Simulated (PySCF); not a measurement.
# C12H6F12Si6: electronic excitations, NMR shifts, part 2 of 2

PySCF 2.14.0. Atoms count from 0. Earlier steps stand in the parts before.

## 7. NMR shifts: GIAO KT2/6-31G**

The job: settings as JSON, then the geometry in Å.

```
{"job": {"kind": "nmr", "basis": "6-31G**", "pop": false, "xc": "KT2"}, "charge": 0, "multiplicity": 1}
C     -4.108060    -2.836837    -2.850076
Si    -4.042162    -2.769695    -0.972731
F     -5.368237    -3.372712    -0.303061
F     -2.936457    -3.783437    -0.392537
C     -3.720245    -1.102945    -0.254198
C     -3.453540     0.004820     0.146756
Si    -2.992442     1.692780     0.707384
F     -2.550029     2.575043    -0.551406
F     -4.287521     2.467534     1.236680
C     -1.666856     1.784159     1.983261
C     -0.794403     1.873216     2.813692
Si     0.573885     2.060739     4.027102
F      0.905725     0.673742     4.743918
F      0.133888     2.988106     5.248121
C      2.089001     2.724719     3.214307
C      3.067365     3.147701     2.645481
Si     4.529858     3.680977     1.660710
F      4.506711     5.248371     1.374051
F      5.886825     3.490175     2.474644
C      4.529043     2.699745     0.102132
C      4.409233     1.999280    -0.875096
Si     4.067715     0.846132    -2.268115
F      3.957694     1.601818    -3.666133
F      5.289783    -0.150996    -2.507532
C      2.535898    -0.086986    -1.852012
C      1.529668    -0.645072    -1.482818
Si     0.052193    -1.563537    -0.862007
C      0.410235    -3.355777    -0.433413
F     -0.529477    -0.722517     0.375172
F     -1.128066    -1.400788    -1.937883
H     -4.943224    -2.260852    -3.239083
H     -3.199074    -2.433075    -3.286167
H     -4.221150    -3.860623    -3.200639
H     -0.492786    -3.871727    -0.118821
H      0.820933    -3.893136    -1.283852
H      1.131726    -3.426588     0.375768
```

With the program's defaults for keys left out, this is: GIAO KT2/6-31G** NMR shielding, non-relativistic, gas phase.

Output:

```text
start: PBE on a coarse grid of 38057 points
cycle   1  E = -3393.1408315891  dE =  3.953e+00  |g| = 2.103e+00  |ddm| = 6.942e+00
cycle   2  E = -3391.1367997035  dE =  2.004e+00  |g| = 4.038e+00  |ddm| = 4.566e+00
cycle   3  E = -3393.9212244282  dE = -2.784e+00  |g| = 4.815e-01  |ddm| = 3.171e+00
cycle   4  E = -3393.9767203592  dE = -5.550e-02  |g| = 1.576e-01  |ddm| = 6.081e-01
cycle   5  E = -3393.9750843950  dE =  1.636e-03  |g| = 1.738e-01  |ddm| = 2.167e-01
cycle   6  E = -3393.9829976711  dE = -7.913e-03  |g| = 1.983e-02  |ddm| = 1.335e-01
cycle   7  E = -3393.9830304505  dE = -3.278e-05  |g| = 1.664e-02  |ddm| = 2.547e-02
cycle   8  E = -3393.9831012416  dE = -7.079e-05  |g| = 3.500e-03  |ddm| = 1.335e-02
final grid: 349244 points
cycle   9  E = -3435.3029576072  dE = -3.674e-02  |g| = 4.584e-01  |ddm| = 1.277e+00
cycle  10  E = -3435.2022740879  dE =  1.007e-01  |g| = 8.811e-01  |ddm| = 1.020e+00
cycle  11  E = -3435.3370927913  dE = -1.348e-01  |g| = 4.228e-02  |ddm| = 7.239e-01
cycle  12  E = -3435.3370669656  dE =  2.583e-05  |g| = 4.099e-02  |ddm| = 7.283e-02
cycle  13  E = -3435.3374980728  dE = -4.311e-04  |g| = 1.037e-02  |ddm| = 3.562e-02
cycle  14  E = -3435.3375292781  dE = -3.121e-05  |g| = 3.409e-03  |ddm| = 1.022e-02
cycle  15  E = -3435.3375301665  dE = -8.884e-07  |g| = 1.350e-03  |ddm| = 3.200e-03
cycle  16  E = -3435.3375291363  dE =  1.030e-06  |g| = 6.038e-04  |ddm| = 1.415e-03
cycle  17  E = -3435.3375325097  dE = -3.373e-06  |g| = 2.238e-04  |ddm| = 5.667e-04
cycle  18  E = -3435.3375298830  dE =  2.627e-06  |g| = 1.280e-04  |ddm| = 2.490e-04
cycle  19  E = -3435.3375294578  dE =  4.252e-07  |g| = 2.285e-05  |ddm| = 1.131e-04
converged SCF energy = -3435.3375294578

GIAO shielding tensors (ppm)
atom      isotropic    diamagn.    paramagn.     s11        s22        s33       span
  0 C      194.977     252.148     -57.171    186.800    189.629    208.502     21.702
  1 Si     409.667     879.520    -469.853    374.753    404.576    449.673     74.920
  2 F      304.728     461.466    -156.738    226.627    325.659    361.898    135.271
  3 F      312.960     476.160    -163.200    236.707    332.271    369.900    133.193
  4 C      103.340     269.645    -166.305     21.172     24.585    264.262    243.090
  5 C      106.818     268.355    -161.536     25.801     33.353    261.301    235.499
  6 Si     444.953     881.978    -437.025    435.596    445.225    454.038     18.443
  7 F      296.851     478.394    -181.544    222.162    303.745    364.646    142.484
  8 F      298.094     462.109    -164.015    221.687    304.396    368.199    146.511
  9 C      104.907     267.457    -162.549     23.247     27.024    264.451    241.203
 10 C      108.143     270.803    -162.660     28.130     29.671    266.628    238.498
 11 Si     447.412     880.793    -433.381    433.551    446.669    462.015     28.464
 12 F      301.267     474.721    -173.454    225.012    309.165    369.624    144.612
 13 F      301.441     459.321    -157.880    224.522    307.663    372.138    147.616
 14 C      104.587     265.541    -160.954     24.716     26.945    262.101    237.385
 15 C      106.082     272.971    -166.889     25.111     27.685    265.450    240.339
 16 Si     448.351     877.244    -428.894    430.454    448.510    466.088     35.634
 17 F      304.460     462.793    -158.333    229.075    311.055    373.249    144.174
 18 F      304.387     459.246    -154.859    228.740    310.682    373.740    145.001
 19 C      104.548     272.433    -167.885     24.398     27.084    262.161    237.763
 20 C      104.203     269.957    -165.753     24.336     26.235    262.040    237.704
 21 Si     448.065     881.278    -433.213    431.916    447.384    464.894     32.978
 22 F      305.118     468.039    -162.921    230.269    310.839    374.246    143.978
 23 F      303.652     464.820    -161.168    228.232    310.853    371.871    143.639
 24 C      106.964     275.546    -168.583     26.379     30.128    264.383    238.004
 25 C      102.376     270.498    -168.122     20.775     22.697    263.654    242.879
 26 Si     412.548     893.130    -480.582    373.228    406.398    458.018     84.790
 27 C      194.780     258.045     -63.265    187.106    188.674    208.562     21.456
 28 F      299.481     491.716    -192.235    214.066    335.234    349.144    135.078
 29 F      306.649     480.864    -174.216    238.464    332.547    348.935    110.471
 30 H       31.481      27.645       3.836     27.358     28.422     38.661     11.303
 31 H       31.318      37.254      -5.936     25.868     30.769     37.317     11.450
 32 H       31.386      25.848       5.539     27.123     27.926     39.109     11.987
 33 H       30.903      36.084      -5.181     24.737     29.452     38.522     13.785
 34 H       31.464      32.942      -1.478     27.709     28.398     38.284     10.575
 35 H       31.429      37.177      -5.748     27.100     29.091     38.096     10.996
```

Wall time 28 s (2 threads of Arm Neoverse V1, shared host); peak memory 1.1 GiB.

## 8. Results

What follows sums up all 2 parts.

```
                                                                quantity                                    value
                                       lowest singlet (CAM-B3LYP/6-31G*)              5.25 eV (236 nm), f = 0.000
                                brightest single state of those computed              state 3, 5.48 eV, f = 0.000
                                                          lowest triplet                                  4.39 eV
  13C shifts against TMS (KT2/pcSseg-1, means over atoms taken as alike)  102.6, 100.7, 99.6, 98.7, 98.1, 1.4 ppm
   1H shifts against TMS (KT2/pcSseg-1, means over atoms taken as alike)                                 0.66 ppm
 29Si shifts against TMS (KT2/pcSseg-1, means over atoms taken as alike)                  -26.5, -77.6, -78.4 ppm
19F shifts against CFCl3 (KT2/pcSseg-1, means over atoms taken as alike)               -160.2, -162.1, -165.3 ppm
```

In words: The lowest singlet, at 5.25 eV, is HOMO→LUMO 0.43 and is dark. The lowest triplet lies 0.86 eV below the lowest singlet.
